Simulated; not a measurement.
# PtCSeS: the cost of one run

Method: DFT PBE+D3(BJ), scalar-relativistic, plane waves, PAW.

3 further runs of the same task are left out: 3 set aside as unsound or not needed.

**1. The starting structure**

It takes space group P3m1 (No. 156, trigonal). The conventional cell has a = 3.622 Å, b = 3.622 Å, c = 19.572 Å, α = 90.00°, β = 90.00°, γ = 120.00°. Pt (site symmetry 3m) has 3 S at 2.42 Å and 3 Se at 2.49 Å as nearest neighbours. S (site symmetry 3m) has 1 C at 1.53 Å as nearest neighbours. Around Se (site symmetry 3m) lie 3 Pt at 2.49 Å. C (site symmetry 3m) is surrounded by 1 S at 1.53 Å.

As a file:

```cif
data_structure
_symmetry_space_group_name_H-M 'P 1'
_symmetry_Int_Tables_number 1
_cell_length_a 3.6222
_cell_length_b 3.6222
_cell_length_c 19.5722
_cell_angle_alpha 90.000
_cell_angle_beta 90.000
_cell_angle_gamma 120.000
_cell_volume 222.39
loop_
_atom_site_label
_atom_site_type_symbol
_atom_site_fract_x
_atom_site_fract_y
_atom_site_fract_z
_atom_site_occupancy
Pt1 Pt 0.00000 0.00000 0.27354 1
S1 S 0.33333 0.66667 0.33579 1
Se1 Se 0.66667 0.33333 0.20437 1
C1 C 0.33333 0.66667 0.41396 1
```

This is the geometry of the first run shown, built on a cell relaxed beforehand with the same method.

**2. The scan**

Atoms count from 1 in the order of the input.

C is moved along a line over the surface and along the normal, above a rigid substrate.

First coordinate, position of C4 along the first surface vector, from above S2: 6 values from 0.00 to 3.02 Å, periodic. Second coordinate, height of C4 above the plane of S2: 8 values from 0.19 to 3.57 Å.

Nothing else is relaxed. Points are written as (first, second).

**3. Grid point (0.00 Å, 1.53 Å)**

The cell repeats along c, and a dipole correction in the vacuum removes the field between the copies.

File input.yaml:

```yaml
crystal:
  lattice:
    - [3.6222162122, 0.0, 0.0]
    - [-1.8111081061, 3.1369312578, 0.0]
    - [0.0, 0.0, 19.5721698016]
  atoms:
    - { symbol: Pt, position: [0.0, 0.0, 0.2735410264] }
    - { symbol: S, position: [0.3333333333, 0.6666666667, 0.335791579] }
    - { symbol: Se, position: [0.6666666667, 0.3333333333, 0.2043718219] }
    - { symbol: C, position: [0.3333333333, 0.6666666667, 0.4139638008], spin: 2.0 }
basis:
  ecutwfc: 420
kpoints:
  mp_grid: { grid: [9, 9, 1] }
hamiltonian:
  xc: pbe
  dispersion: d3bj
scf:
  occupations: { method: gaussian, width: 0.05 }
output:
  forces: true
  eigenvalues: true
  populations: true
magnetization:
  spin_polarized: true
efield:
  axis: 3
  dipole_correction: true
  ramp_width: 0.04
```

Started as:

```bash
dft run input.yaml --threads 1 --pin off --max-ram 3072MiB --backend cpu --events-out ev --progress --plain --runs-dir out
```

**Question.** How long does this run take on 1 thread of Intel Xeon 6975P-C (Granite Rapids), shared host, and how much memory does it need?

About 15 s, with a peak of 0.54 GiB.
